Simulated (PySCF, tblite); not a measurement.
# C2H11FOSSi2, a complex of two parts: infrared bands, interaction energy and NMR shifts

Aim: the infrared bands, interaction energy and NMR shifts of `C[SiH](F)CO[SiH3]` with `S`.

Programs: tblite 0.8.0 and PySCF 2.14.0. All values are calculated, for the isolated system unless a continuum is named. Atoms count from 0, parts from 1.

### Step 1. Starting point

18 atoms, charge 0, multiplicity 1; geometry: rigid parts in contact. Parts: 1 = atoms 0–14, `C[SiH](F)CO[SiH3]`, charge 0; 2 = atoms 15–17, `S`, charge 0.

### Step 2. Bringing the parts together with GFN2-xTB

Job settings and geometry (Å):

```
{"job": {"kind": "dock", "xc": "GFN2-xTB", "basis": "xTB"}, "charge": 0, "multiplicity": 1, "parts": [{"atoms": "0-14", "charge": 0, "multiplicity": 1}, {"atoms": "15-17", "charge": 0, "multiplicity": 1}]}
C     -0.180213     0.817251    -1.809758
Si    -0.927514     1.099710    -0.094525
F     -1.066896     2.703986     0.105872
C      0.252863     0.587803     1.318233
O      0.311504    -0.786550     1.598172
Si     0.627269    -2.060616     0.663256
H      0.795884     1.291045    -1.893586
H     -0.813861     1.243242    -2.582894
H     -0.053646    -0.238364    -2.029244
H     -2.280931     0.594391     0.086665
H     -0.061040     1.077092     2.247068
H      1.268898     0.946149     1.104408
H      1.898467    -1.914875    -0.056207
H     -0.426225    -2.265363    -0.340631
H      0.655441    -3.094901     1.683169
S     -2.065641    -1.483743     3.207826
H     -1.980028    -0.482746     2.341098
H     -0.758085    -1.705180     3.165291
```

Level: GFN2-xTB search for minima from random contacts, gas phase.

Command:

```
> OMP_NUM_THREADS=1 python cluster_run.py task.json out
```

One launch serves the whole session: the jobs run in the order shown.

Output:

```text
step      E/eV     max force
  0    -693.65235    0.441
  1    -693.65807    0.273
  2    -693.66760    0.275
  3    -693.67589    0.347
  4    -693.68808    0.368
  5    -693.69794    0.234
  6    -693.70696    0.303
  7    -693.71572    0.319
  8    -693.72458    0.244
  9    -693.73160    0.196
 10    -693.73620    0.161
 11    -693.73948    0.148
 12    -693.74279    0.186
 13    -693.74608    0.140
 14    -693.74853    0.102
 15    -693.74997    0.111
 16    -693.75103    0.117
 17    -693.75215    0.098
 18    -693.75333    0.083
 19    -693.75431    0.084
 20    -693.75500    0.063
 21    -693.75557    0.058
 22    -693.75624    0.065
 23    -693.75705    0.076
 24    -693.75794    0.082
 25    -693.75881    0.070
 26    -693.75966    0.071
 27    -693.76055    0.076
 28    -693.76144    0.067
 29    -693.76229    0.077
 30    -693.76304    0.069
 31    -693.76370    0.062
 32    -693.76432    0.065
 33    -693.76498    0.070
 34    -693.76576    0.096
 35    -693.76659    0.084
 36    -693.76727    0.066
 37    -693.76768    0.041
 38    -693.76793    0.044
 39    -693.76816    0.047
 40    -693.76841    0.036
 41    -693.76871    0.039
 42    -693.76914    0.059
 43    -693.76981    0.102
 44    -693.77081    0.127
 45    -693.77215    0.110
 46    -693.77369    0.093
 47    -693.77532    0.076
 48    -693.77714    0.117
 49    -693.77609    0.302
 50    -693.78026    0.190
 51    -693.78241    0.095
 52    -693.78545    0.131
 53    -693.78752    0.130
 54    -693.78926    0.130
 55    -693.79034    0.052
 56    -693.79073    0.123
 57    -693.79133    0.053
 58    -693.79206    0.048
 59    -693.79314    0.054
 60    -693.79395    0.060
 61    -693.79445    0.048
 62    -693.79488    0.039
 63    -693.79519    0.037
 64    -693.79537    0.028
 65    -693.79555    0.035
 66    -693.79570    0.030
 67    -693.79583    0.025
 68    -693.79593    0.028
 69    -693.79604    0.024
 70    -693.79617    0.022
 71    -693.79628    0.021
 72    -693.79636    0.019
 73    -693.79640    0.018
 74    -693.79645    0.016
 75    -693.79651    0.019
 76    -693.79659    0.025
 77    -693.79667    0.025
 78    -693.79676    0.026
 79    -693.79683    0.021
 80    -693.79690    0.019
 81    -693.79698    0.020
 82    -693.79711    0.027
 83    -693.79731    0.035
 84    -693.79754    0.033
 85    -693.79774    0.028
 86    -693.79788    0.028
 87    -693.79803    0.034
 88    -693.79824    0.038
 89    -693.79843    0.033
 90    -693.79854    0.024
 91    -693.79861    0.021
 92    -693.79868    0.021
 93    -693.79876    0.020
 94    -693.79884    0.018
 95    -693.79889    0.013

distinct minima (kcal/mol above the lowest): 0.00 0.71 2.37 2.74
binding energy -3.620 kcal/mol
```

Step by step:

```csv
step,energy from step 0 (eV),largest force (eV/Å)
0,0.0000,0.4410
4,-0.0357,0.3687
8,-0.0722,0.2442
12,-0.0904,0.1861
16,-0.0987,0.1167
20,-0.1027,0.0633
24,-0.1056,0.0818
28,-0.1091,0.0668
32,-0.1120,0.0647
36,-0.1149,0.0664
40,-0.1161,0.0368
44,-0.1185,0.1276
48,-0.1248,0.1169
52,-0.1331,0.1313
56,-0.1384,0.1231
60,-0.1416,0.0599
64,-0.1430,0.0279
68,-0.1436,0.0279
72,-0.1440,0.0180
76,-0.1442,0.0251
80,-0.1446,0.0188
84,-0.1452,0.0325
88,-0.1459,0.0383
92,-0.1463,0.0201
95,-0.1465,0.0131
```

Close pairs (by a distance rule), those that changed most:

```csv
bond,before (Å),after (Å),change (Å)
O4–Si5,1.612,1.622,+0.011
C3–O4,1.404,1.410,+0.006
Si5–H12,1.468,1.465,-0.003
Si1–F2,1.623,1.620,-0.003
Si5–H13,1.470,1.467,-0.002
C3–H11,1.098,1.096,-0.002
C0–Si1,1.892,1.890,-0.002
Si1–H9,1.456,1.457,+0.001
```

Contacts between the parts in the structure taken on (a selection, picked against the atoms' radii; other short pairs can be missing):

| atoms | distance (Å) | kind (by distance and angle) | angle (°) |
| --- | --- | --- | --- |
| H17···O4 | 2.04 | hydrogen bond | 169 |

Minima and a leading contact of each: 0.00 kcal/mol, H17···O4 2.04 Å (hydrogen bond); 0.71 kcal/mol, H16···F2 2.34 Å (hydrogen bond); 2.37 kcal/mol, Si5···H17 3.16 Å (inside the van der Waals sum); 2.74 kcal/mol, H8···S15 2.93 Å (inside the van der Waals sum).

### Step 3. Harmonic vibrations: GFN2-xTB

Job settings and geometry (Å):

```
{"job": {"kind": "ir", "xc": "GFN2-xTB", "basis": "xTB"}, "charge": 0, "multiplicity": 1, "parts": [{"atoms": "0-14", "charge": 0, "multiplicity": 1}, {"atoms": "15-17", "charge": 0, "multiplicity": 1}]}
C     -0.169985     0.839572    -1.850645
Si    -0.863524     1.071518    -0.107457
F     -1.044061     2.661062     0.147513
C      0.362241     0.546824     1.262734
O      0.390167    -0.836361     1.536108
Si     0.774830    -2.081899     0.570388
H      0.777253     1.361858    -1.968708
H     -0.855505     1.242364    -2.591402
H     -0.001152    -0.205750    -2.090652
H     -2.192901     0.515360     0.110498
H      0.092978     1.040532     2.202773
H      1.378647     0.875676     1.016041
H      2.070565    -1.872289    -0.079767
H     -0.243018    -2.249485    -0.473269
H      0.764973    -3.143027     1.561838
S     -2.144193    -1.518033     3.623592
H     -2.851234    -0.627847     2.937520
H     -1.049835    -1.291745     2.907110
```

Level: GFN2-xTB harmonic vibrations, gas phase.

Output:

```text
mode    cm-1     km/mol
  1     -36.4     27.06
  2      23.6      1.63
  3      24.6      7.30
  4      43.0      0.08
  5      57.5      0.67
  6      84.6      0.69
  7      92.5      1.04
  8     142.3      3.11
  9     154.1      1.63
 10     186.1     12.44
 11     193.6      6.02
 12     217.6     49.59
 13     228.9      2.57
 14     336.3      5.14
 15     351.9     40.36
 16     598.4     73.35
 17     610.2     37.62
 18     629.4     65.30
 19     643.3    111.80
 20     663.3     37.79
 21     744.5     94.47
 22     745.0    171.03
 23     767.2     86.67
 24     779.4     88.54
 25     807.8    209.17
 26     817.3    105.20
 27     828.7    136.54
 28     842.5    310.50
 29     850.4    306.71
 30    1139.9    134.30
 31    1158.4      0.56
 32    1209.7     28.45
 33    1286.0     13.84
 34    1374.0     27.66
 35    1465.0      1.41
 36    1469.2      0.22
 37    1471.2      3.66
 38    2211.9    337.52
 39    2249.4    219.96
 40    2302.7    262.36
 41    2360.7    243.17
 42    2469.4     63.11
 43    2471.0     56.74
 44    2892.8     53.01
 45    2925.6     26.56
 46    3021.8     13.78
 47    3040.5     14.07
 48    3050.7     13.13
```

The strongest bands and the atoms that carry them:

| cm⁻¹ | km/mol | atoms |
| --- | --- | --- |
| 842 | 310.5 | H7 20 %, H12 16 %, H13 16 %, Si1 12 % |
| 850 | 306.7 | Si1 26 %, H8 25 %, F2 12 %, C0 11 % |
| 2212 | 337.5 | H13 78 %, H12 18 % |
| 2249 | 220.0 | H12 79 %, H13 18 % |
| 2303 | 262.4 | H9 97 % |
| 2361 | 243.2 | H14 97 % |

Strongest bands of the parts alone (cm⁻¹, km/mol): part 1: 850 (420), 2185 (392), 2351 (278); part 2: 1158 (4), 2476 (75), 2481 (125).

On forming the cluster at 298.15 K and 1 atm (harmonic, kcal/mol): zero-point energy +1.07, all enthalpy terms beyond the electronic energy +0.83, −TΔS +9.36. 1 imaginary mode is left out of these sums, so they are rough.

### Step 4. Counterpoise and decomposition: PBE0-D3(BJ)/def2-SVPD

Same as in step 3 but for these lines:

```diff
@@ -1,2 +1,2 @@
-{"job": {"kind": "ir", "xc": "GFN2-xTB", "basis": "xTB"}, "charge": 0, "multiplicity": 1, "parts": [{"atoms": "0-14", "charge": 0, "multiplicity": 1}, {"atoms": "15-17", "charge": 0, "multiplicity": 1}]}
+{"job": {"kind": "inter", "xc": "PBE0", "basis": "def2-SVPD", "disp": "d3bj", "pairs": false}, "charge": 0, "multiplicity": 1, "parts": [{"atoms": "0-14", "charge": 0, "multiplicity": 1}, {"atoms": "15-17", "charge": 0, "multiplicity": 1}]}
 C     -0.169985     0.839572    -1.850645
```

Level: PBE0-D3(BJ)/def2-SVPD interaction energy, counterpoise and uncorrected, gas phase.

Output:

```text
part 1, own basis, geometry of the cluster
coarse grid: 13176 points
cycle   1  E = -834.6491203203  dE =  3.479e-01  |g| = 7.913e-01  |ddm| = 4.765e+00
cycle   2  E = -834.4631344216  dE =  1.860e-01  |g| = 1.277e+00  |ddm| = 2.089e+00
cycle   3  E = -834.7669602587  dE = -3.038e-01  |g| = 1.084e-01  |ddm| = 1.259e+00
cycle   4  E = -834.7690335400  dE = -2.073e-03  |g| = 4.738e-02  |ddm| = 1.551e-01
cycle   5  E = -834.7694908089  dE = -4.573e-04  |g| = 1.105e-02  |ddm| = 5.495e-02
cycle   6  E = -834.7695095940  dE = -1.879e-05  |g| = 3.765e-03  |ddm| = 1.502e-02
cycle   7  E = -834.7695126388  dE = -3.045e-06  |g| = 3.286e-04  |ddm| = 4.156e-03
final grid: 117432 points
cycle   8  E = -834.8794780486  dE = -2.022e-05  |g| = 8.515e-03  |ddm| = 7.191e-02
cycle   9  E = -834.8794635024  dE =  1.455e-05  |g| = 1.219e-02  |ddm| = 1.951e-02
cycle  10  E = -834.8794930012  dE = -2.950e-05  |g| = 1.247e-03  |ddm| = 1.129e-02
cycle  11  E = -834.8794933488  dE = -3.476e-07  |g| = 1.130e-04  |ddm| = 1.362e-03
cycle  12  E = -834.8794933516  dE = -2.855e-09  |g| = 5.217e-05  |ddm| = 2.252e-04
cycle  13  E = -834.8794933521  dE = -4.609e-10  |g| = 2.177e-05  |ddm| = 7.739e-05
converged SCF energy = -834.8794933521

part 2, own basis, geometry of the cluster
coarse grid: 2864 points
cycle   1  E = -399.0854041915  dE = -7.433e-02  |g| = 1.463e-01  |ddm| = 1.400e+00
cycle   2  E = -399.0872740446  dE = -1.870e-03  |g| = 1.408e-01  |ddm| = 3.970e-01
cycle   3  E = -399.0936580522  dE = -6.384e-03  |g| = 3.794e-03  |ddm| = 1.952e-01
cycle   4  E = -399.0936616863  dE = -3.634e-06  |g| = 7.145e-04  |ddm| = 5.457e-03
final grid: 22496 points
cycle   5  E = -399.1283773993  dE = -3.912e-06  |g| = 2.876e-03  |ddm| = 2.214e-02
cycle   6  E = -399.1283777772  dE = -3.780e-07  |g| = 2.594e-03  |ddm| = 7.842e-03
cycle   7  E = -399.1283798115  dE = -2.034e-06  |g| = 8.551e-05  |ddm| = 3.786e-03
cycle   8  E = -399.1283798141  dE = -2.601e-09  |g| = 1.570e-05  |ddm| = 1.062e-04
cycle   9  E = -399.1283798142  dE = -9.118e-11  |g| = 1.429e-06  |ddm| = 1.651e-05
converged SCF energy = -399.1283798142

part 1, own basis, relaxed alone
coarse grid: 13176 points
cycle   1  E = -834.6491497833  dE =  3.602e-01  |g| = 7.904e-01  |ddm| = 4.793e+00
cycle   2  E = -834.4684444777  dE =  1.807e-01  |g| = 1.267e+00  |ddm| = 2.083e+00
cycle   3  E = -834.7665069680  dE = -2.981e-01  |g| = 1.043e-01  |ddm| = 1.253e+00
cycle   4  E = -834.7684178072  dE = -1.911e-03  |g| = 4.614e-02  |ddm| = 1.531e-01
cycle   5  E = -834.7688621097  dE = -4.443e-04  |g| = 1.048e-02  |ddm| = 5.350e-02
cycle   6  E = -834.7688786105  dE = -1.650e-05  |g| = 3.764e-03  |ddm| = 1.440e-02
cycle   7  E = -834.7688816088  dE = -2.998e-06  |g| = 3.308e-04  |ddm| = 4.094e-03
final grid: 117432 points
cycle   8  E = -834.8789275292  dE = -1.928e-05  |g| = 8.445e-03  |ddm| = 7.050e-02
cycle   9  E = -834.8789136080  dE =  1.392e-05  |g| = 1.202e-02  |ddm| = 1.930e-02
cycle  10  E = -834.8789422385  dE = -2.863e-05  |g| = 1.205e-03  |ddm| = 1.121e-02
cycle  11  E = -834.8789425635  dE = -3.250e-07  |g| = 1.092e-04  |ddm| = 1.323e-03
cycle  12  E = -834.8789425662  dE = -2.669e-09  |g| = 5.052e-05  |ddm| = 2.216e-04
cycle  13  E = -834.8789425666  dE = -4.334e-10  |g| = 2.159e-05  |ddm| = 7.493e-05
converged SCF energy = -834.8789425666

part 2, own basis, relaxed alone
coarse grid: 2864 points
cycle   1  E = -399.0853591785  dE = -7.350e-02  |g| = 1.460e-01  |ddm| = 1.400e+00
cycle   2  E = -399.0872166026  dE = -1.857e-03  |g| = 1.406e-01  |ddm| = 3.967e-01
cycle   3  E = -399.0935779020  dE = -6.361e-03  |g| = 3.799e-03  |ddm| = 1.951e-01
cycle   4  E = -399.0935815359  dE = -3.634e-06  |g| = 7.368e-04  |ddm| = 5.437e-03
final grid: 22496 points
cycle   5  E = -399.1283372591  dE = -3.836e-06  |g| = 2.972e-03  |ddm| = 2.147e-02
cycle   6  E = -399.1283376577  dE = -3.986e-07  |g| = 2.684e-03  |ddm| = 8.084e-03
cycle   7  E = -399.1283398388  dE = -2.181e-06  |g| = 8.775e-05  |ddm| = 3.916e-03
cycle   8  E = -399.1283398415  dE = -2.738e-09  |g| = 1.471e-05  |ddm| = 1.064e-04
cycle   9  E = -399.1283398416  dE = -8.129e-11  |g| = 1.385e-06  |ddm| = 1.572e-05
converged SCF energy = -399.1283398416

cluster
final grid: 139920 points
cycle   1  E = -1234.0114392487  dE = -6.153e-03  |g| = 2.103e-02  |ddm| = 1.513e+00
cycle   2  E = -1234.0114929491  dE = -5.370e-05  |g| = 2.129e-02  |ddm| = 1.120e-01
cycle   3  E = -1234.0115848493  dE = -9.190e-05  |g| = 6.304e-03  |ddm| = 3.170e-02
cycle   4  E = -1234.0115925858  dE = -7.736e-06  |g| = 1.294e-03  |ddm| = 8.440e-03
cycle   5  E = -1234.0115930478  dE = -4.621e-07  |g| = 4.416e-04  |ddm| = 3.015e-03
cycle   6  E = -1234.0115930930  dE = -4.518e-08  |g| = 1.196e-04  |ddm| = 6.351e-04
cycle   7  E = -1234.0115930957  dE = -2.731e-09  |g| = 3.148e-05  |ddm| = 1.640e-04
cycle   8  E = -1234.0115930959  dE = -2.028e-10  |g| = 9.802e-06  |ddm| = 4.590e-05
converged SCF energy = -1234.0115930959

part 1 in the basis of the cluster
final grid: 139920 points
cycle   1  E = -834.8803674875  dE = -8.742e-04  |g| = 2.091e-03  |ddm| = 1.197e+00
cycle   2  E = -834.8803689979  dE = -1.510e-06  |g| = 9.122e-04  |ddm| = 4.573e-02
cycle   3  E = -834.8803691366  dE = -1.387e-07  |g| = 5.109e-04  |ddm| = 3.350e-03
cycle   4  E = -834.8803691865  dE = -4.994e-08  |g| = 1.947e-04  |ddm| = 7.350e-04
cycle   5  E = -834.8803691935  dE = -6.955e-09  |g| = 3.403e-05  |ddm| = 2.625e-04
cycle   6  E = -834.8803691938  dE = -2.669e-10  |g| = 9.192e-06  |ddm| = 5.175e-05
converged SCF energy = -834.8803691938

part 2 in the basis of the cluster
final grid: 139920 points
cycle   1  E = -399.1289296743  dE = -5.544e-04  |g| = 1.415e-03  |ddm| = 6.190e-01
cycle   2  E = -399.1289304531  dE = -7.788e-07  |g| = 3.913e-04  |ddm| = 2.225e-02
cycle   3  E = -399.1289304813  dE = -2.823e-08  |g| = 2.958e-04  |ddm| = 1.937e-03
cycle   4  E = -399.1289305108  dE = -2.948e-08  |g| = 1.011e-05  |ddm| = 4.961e-04
cycle   5  E = -399.1289305108  dE = -2.495e-11  |g| = 4.420e-06  |ddm| = 3.712e-05
converged SCF energy = -399.1289305108

Interaction energy (kcal/mol)
  counterpoise       -3.381
  uncorrected        -4.279
  dispersion part    -1.942
  deformation        -0.361
  binding            -3.742

Decomposition of the uncorrected value (kcal/mol)
  electrostatic      -5.944
  Pauli               7.565
  orbital            -3.958
  dispersion         -1.942

Charge of each part in the cluster: 0.023 -0.023
```

Run time: 2 min. Hardware: 1 thread of Arm Neoverse N1, shared host; peak memory 0.73 GiB.

Contacts at this geometry (a selection, picked against the atoms' radii; other short pairs can be missing):

```
   atoms  distance (Å)  kind (by distance and angle)  angle (°)
H17···O4          2.04                 hydrogen bond        169
```

The decomposition goes in steps from the parts' own densities: electrostatics between them unchanged, then the rise on making their orbitals orthogonal (called Pauli here; it holds the exchange-correlation between the parts too, so it can be small or negative at long range), then orbital relaxation, then the dispersion term. Charges of the parts share the cluster's density out in proportion to the parts' own densities.

The SCF energies in the log hold no dispersion term; the tabulated energies do.

The parts:

```csv
part,SMILES,deformation (kcal/mol),HOMO alone (eV),charge in the cluster (e)
1,C[SiH](F)CO[SiH3],-0.34,-7.77,0.023
2,S,-0.03,-7.58,-0.023
```

A deformation below zero shows that the part was relaxed at another level.

(Continued in part 2 of 4.)
